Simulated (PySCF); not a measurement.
# C4H3ClF2O: the cost of one run

Computed with PySCF 2.14.0 and routines of our own; the level stands in each step. Atoms count from 0.

### 1 The starting structure

11 atoms, charge 0, multiplicity 1; geometry from: GFN2-xTB.

### 2 Magnetic properties: GIAO CAM-B3LYP/pcSseg-1

Job settings and geometry (Å):

```
{"job": {"kind": "mag", "xc": "CAM-B3LYP", "basis": "pcSseg-1", "isotopologues": 2}, "charge": 0, "multiplicity": 1}
C     -1.793330     0.037754     0.226670
C     -0.435627     0.223784    -0.335905
F     -0.404087     0.862807    -1.502348
C      0.721215    -0.186989     0.217822
F      0.653283    -0.829889     1.398339
C      2.051715     0.009802    -0.360521
O      2.308780     0.552059    -1.386914
Cl     3.320727    -0.665464     0.657138
H     -2.262447     1.011245     0.369885
H     -1.748313    -0.493335     1.171937
H     -2.406493    -0.519103    -0.482067
```

With the program's defaults for keys left out, this is: GIAO CAM-B3LYP/pcSseg-1 magnetisability, rotational g tensor and spin-rotation constants, non-relativistic, gas phase.

On the command line:

```sh
$ OMP_NUM_THREADS=1 python excited_run.py task.json out
```

This one command runs all jobs of the session in turn.

**Question.** How long does this first job take on 1 thread of Arm Neoverse N1, shared host, and how much memory does it need?

About 44 s, with a peak of 0.79 GiB.
